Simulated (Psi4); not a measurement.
# GaH3Cl− ([GaClH3]-) at M06-2X/cc-pVTZ

Aim: the vertical ionisation energy of GaH3Cl− ([GaClH3]-) at M06-2X/cc-pVTZ, from 2 runs. 

The results are computed with Psi4 1.11.

1 further run of the same task is left out (set aside as unsound or not needed).

### 1 Starting point

GaH3Cl−: 5 atoms, total charge -1, spin state singlet. As SMILES, `[H][Ga-]([H])([H])[Cl]`. Geometry: a GFN2-xTB relaxation, a rough one for these elements and not checked as a minimum.

Bond lengths: Ga1–Cl2 2.091 Å, Ga1–H3 1.572 Å, Ga1–H4 1.573 Å, Ga1–H5 1.572 Å. Angles: Cl2–Ga1–H3 109.8°, Cl2–Ga1–H4 109.1°, Cl2–Ga1–H5 109.3°, H3–Ga1–H4 109.5°, H3–Ga1–H5 109.7°, H4–Ga1–H5 109.4°.

### 2 A single-point energy at M06-2X/cc-pVTZ

File clgah3.inp:

```
memory 1600 mb

molecule system {
  -1 1
  Ga     0.002750    -0.000930    -0.104610
  Cl     0.007540    -0.017830     1.986020
  H      1.480820     0.011930    -0.640690
  H     -0.748550     1.287050    -0.607140
  H     -0.742550    -1.280220    -0.633580
  symmetry c1
  no_reorient
  no_com
}

set puream true
set e_convergence 1e-09
set d_convergence 1e-08
set scf_type pk
set dft_radial_points 99
set dft_spherical_points 590

energy_value, wavefunction = energy("m06-2x/cc-pVTZ", return_wfn=True)
oeprop(wavefunction, "LOWDIN_CHARGES", "MAYER_INDICES", "MULLIKEN_CHARGES")
```

The run is started by

```
psi4 clgah3.inp clgah3.out -n 1
```

clgah3.out:

```text
[...]
  Running in c1 symmetry.
[...]
  Nuclear repulsion =  174.280749122135518
[...]
  Multiplicity = 1
[...]
  Nalpha       = 26
  Nbeta        = 26
[...]
    Number of basis functions: 119
[...]
   @RKS iter   1: -2385.21759900195411   -1.92075e+00   1.92579e-02 DIIS/ADIIS
[...]
   @RKS iter  12: -2386.96945103503685   -7.27596e-12   2.78288e-09 DIIS
[...]
    Orbital Energies [Eh]
    ---------------------
    Doubly Occupied:
       1A   -374.513673     2A   -102.439527     3A    -46.396153
       4A    -41.150909     5A    -41.150423     6A    -41.150414
       7A     -9.581849     8A     -7.301728     9A     -7.299724
      10A     -7.299720    11A     -5.530163    12A     -3.803113
      13A     -3.800017    14A     -3.800005    15A     -0.783448
      16A     -0.770368    17A     -0.770362    18A     -0.765332
      19A     -0.765315    20A     -0.686917    21A     -0.316946
      22A     -0.200446    23A     -0.200385    24A     -0.198024
      25A     -0.124737    26A     -0.124077
[...]
  @RKS Final Energy: -2386.96945103503685
   => Energetics <=
    Nuclear Repulsion Energy =            174.2807491221355178
    One-Electron Energy =               -3681.3988328458826800
    Two-Electron Energy =                1169.6102943199512083
    DFT Exchange-Correlation Energy =     -49.4616616312407871
    Empirical Dispersion Energy =           0.0000000000000000
    VV10 Nonlocal Energy =                  0.0000000000000000
    Total Energy =                      -2386.9694510350368546
[...]
 Multipole Moments:
 ------------------------------------------------------------------------------------
     Multipole            Electronic (a.u.)      Nuclear  (a.u.)        Total (a.u.)
 ------------------------------------------------------------------------------------
 L = 1.  Multiply by 2.5417464519 to convert [e a0] to [Debye]
 Dipole X            :         -0.3807223            0.3838979            0.0031755
 Dipole Y            :          0.5940565           -0.5918244            0.0022321
 Dipole Z            :        -54.7996244           54.1180146           -0.6816098
 Magnitude           :                                                    0.6816209
[...]
  Mulliken Charges: (a.u.)
   Center  Symbol    Alpha    Beta     Spin     Total
       1    GA    15.46123 15.46123  0.00000  0.07755
       2    CL     8.71508  8.71508  0.00000 -0.43016
       3     H     0.60785  0.60785  0.00000 -0.21570
       4     H     0.60802  0.60802  0.00000 -0.21605
       5     H     0.60782  0.60782  0.00000 -0.21564
   Total alpha = 26.00000, Total beta = 26.00000, Total charge = -1.00000
  Lowdin Charges: (a.u.)
   Center  Symbol    Alpha    Beta     Spin     Total
       1    GA    15.73204 15.73204  0.00000 -0.46407
[...]
```

Wall time 59 s (1 thread of Intel Xeon 6975P-C (Granite Rapids), shared host); peak memory 1.5 GiB.

### 3 Doublet neutral GaH3Cl: energy and forces at UM06-2X/cc-pVTZ

File clgah3.xyz:

```xyz
5
ClGaH3
Ga     0.002750    -0.000930    -0.104610
Cl     0.007540    -0.017830     1.986020
H      1.480820     0.011930    -0.640690
H     -0.748550     1.287050    -0.607140
H     -0.742550    -1.280220    -0.633580
```

File run.py:

```python
import psi4

psi4.set_memory('1600 MB')
psi4.set_num_threads(1)
psi4.set_output_file('psi4.out', False)

with open('clgah3.xyz') as f:
    atoms = ''.join(f.readlines()[2:])
molecule = psi4.geometry('0 2\n' + atoms + 'symmetry c1')

options = {'basis': 'cc-pVTZ', 'reference': 'uks', 'puream': True, 'e_convergence': 1e-09, 'd_convergence': 1e-08, 'scf_type': 'pk', 'dft_radial_points': 99, 'dft_spherical_points': 590, 'maxiter': 200}
psi4.set_options(options)

e_tot = psi4.gradient('m06-2x', molecule=molecule)
print('gradient / Eh bohr^-1')
print(e_tot.np.round(6))
for k, v in sorted(psi4.core.scalar_variables().items()):
    print(f'{k:45s} {v:18.10f}')
```

The run is started by

```
python run.py
```

psi4.out:

```text
[...]
  Running in c1 symmetry.
[...]
  Nuclear repulsion =  174.280749122135518
[...]
  Multiplicity = 2
[...]
  Nalpha       = 26
  Nbeta        = 25
[...]
    Number of basis functions: 119
[...]
   @UKS iter   1: -2385.06566925228935   -1.76882e+00   1.92130e-02 DIIS/ADIIS
[...]
   @UKS iter  30: -2386.80049994552064   -5.91172e-11   5.38873e-09 DIIS
[...]
   @S^2 Observed:                7.660865806E-01
[...]
    Orbital Energies [Eh]
    ---------------------
    Alpha Occupied:
       1A   -374.766420     2A   -102.672564     3A    -46.649358
       4A    -41.405032     5A    -41.403751     6A    -41.402504
       7A     -9.811573     8A     -7.533768     9A     -7.530722
      10A     -7.528346    11A     -5.782534    12A     -4.056868
      13A     -4.053768    14A     -4.049487    15A     -1.031939
      16A     -1.026996    17A     -1.019981    18A     -1.018212
      19A     -1.016833    20A     -0.913941    21A     -0.573941
      22A     -0.453247    23A     -0.436095    24A     -0.413197
      25A     -0.395844    26A     -0.348134
    Alpha Virtual:
[...]
  @UKS Final Energy: -2386.80049994552064
   => Energetics <=
    Nuclear Repulsion Energy =            174.2807491221355178
    One-Electron Energy =               -3669.0223042190127671
    Two-Electron Energy =                1157.2538546981709260
    DFT Exchange-Correlation Energy =     -49.3127995468144320
    Empirical Dispersion Energy =           0.0000000000000000
    VV10 Nonlocal Energy =                  0.0000000000000000
    Total Energy =                      -2386.8004999455206416
[...]
 Multipole Moments:
 ------------------------------------------------------------------------------------
     Multipole            Electronic (a.u.)      Nuclear  (a.u.)        Total (a.u.)
 ------------------------------------------------------------------------------------
 L = 1.  Multiply by 2.5417464519 to convert [e a0] to [Debye]
 Dipole X            :         -0.4890677           -0.0152881           -0.5043558
 Dipole Y            :          0.0722357            0.0109330            0.0831687
 Dipole Z            :         -0.2400908           -0.2747621           -0.5148529
 Magnitude           :                                                    0.7255104
[...]
  -Total Gradient:
     Atom            X                  Y                   Z
    ------   -----------------  -----------------  -----------------
       1       -0.045626150604     0.006884263215     0.014775183807
       2        0.004691361032    -0.000384264893    -0.034523599427
       3       -0.004617480908    -0.002684998097     0.001652369985
       4        0.022343196183    -0.013179184083     0.009648937916
       5        0.023199160796     0.009361659720     0.008388880802
[...]
```

On the terminal:

```text
gradient / Eh bohr^-1
[[-0.045626  0.006884  0.014775]
 [ 0.004691 -0.000384 -0.034524]
 [-0.004617 -0.002685  0.001652]
 [ 0.022343 -0.013179  0.009649]
 [ 0.023199  0.009362  0.008389]]
CURRENT ENERGY                                  -2386.8004999455
CURRENT REFERENCE ENERGY                        -2386.8004999455
DD SOLVATION ENERGY                                 0.0000000000
DFT FUNCTIONAL TOTAL ENERGY                     -2386.8004999455
DFT TOTAL ENERGY                                -2386.8004999455
DFT VV10 ENERGY                                     0.0000000000
DFT XC ENERGY                                     -49.3127995468
GRID ELECTRONS ALPHA                               25.9999998295
GRID ELECTRONS BETA                                24.9999998617
GRID ELECTRONS TOTAL                               50.9999996912
NUCLEAR REPULSION ENERGY                          174.2807491221
ONE-ELECTRON ENERGY                             -3669.0223042190
PCM POLARIZATION ENERGY                             0.0000000000
PE ENERGY                                           0.0000000000
SCF ITERATION ENERGY                            -2386.8004999455
SCF ITERATIONS                                     30.0000000000
SCF TOTAL ENERGY                                -2386.8004999455
TWO-ELECTRON ENERGY                              1157.2538546982
XC GRID RADIAL POINTS                              99.0000000000
XC GRID SPHERICAL POINTS                          590.0000000000
XC GRID TOTAL POINTS                           278392.0000000000
```

Run time: 3.5 min. Hardware: 1 thread of Intel Xeon 6975P-C (Granite Rapids), shared host; peak memory 1.5 GiB.

### 4 What came out

Level: M06-2X/cc-pVTZ.

| quantity | value |
| --- | --- |
| singlet GaH3Cl−: total energy | -2386.96945 Eh |
| singlet GaH3Cl−: HOMO energy | -3.38 eV |
| singlet GaH3Cl−: LUMO energy | 6.12 eV |
| singlet GaH3Cl−: HOMO–LUMO gap (to an unbound level, set by the basis) | 9.50 eV |
| doublet neutral GaH3Cl: total energy | -2386.80050 Eh |
| doublet neutral GaH3Cl: dipole moment | 1.84 D |
| doublet neutral GaH3Cl: HOMO energy (highest over α and β) | -9.05 eV |
| doublet neutral GaH3Cl: LUMO energy (lowest over α and β) | -5.86 eV |
| doublet neutral GaH3Cl: ⟨S²⟩ | 0.766 |
| doublet neutral GaH3Cl: largest force on an atom | 2.491 eV/Å |
| vertical detachment energy (to the doublet neutral) | 4.597 eV |

In words: Removing an electron at fixed nuclei costs 4.60 eV (106 kcal/mol). The negative HOMO energy of the first species, 3.38 eV, lies 1.22 eV below that difference.
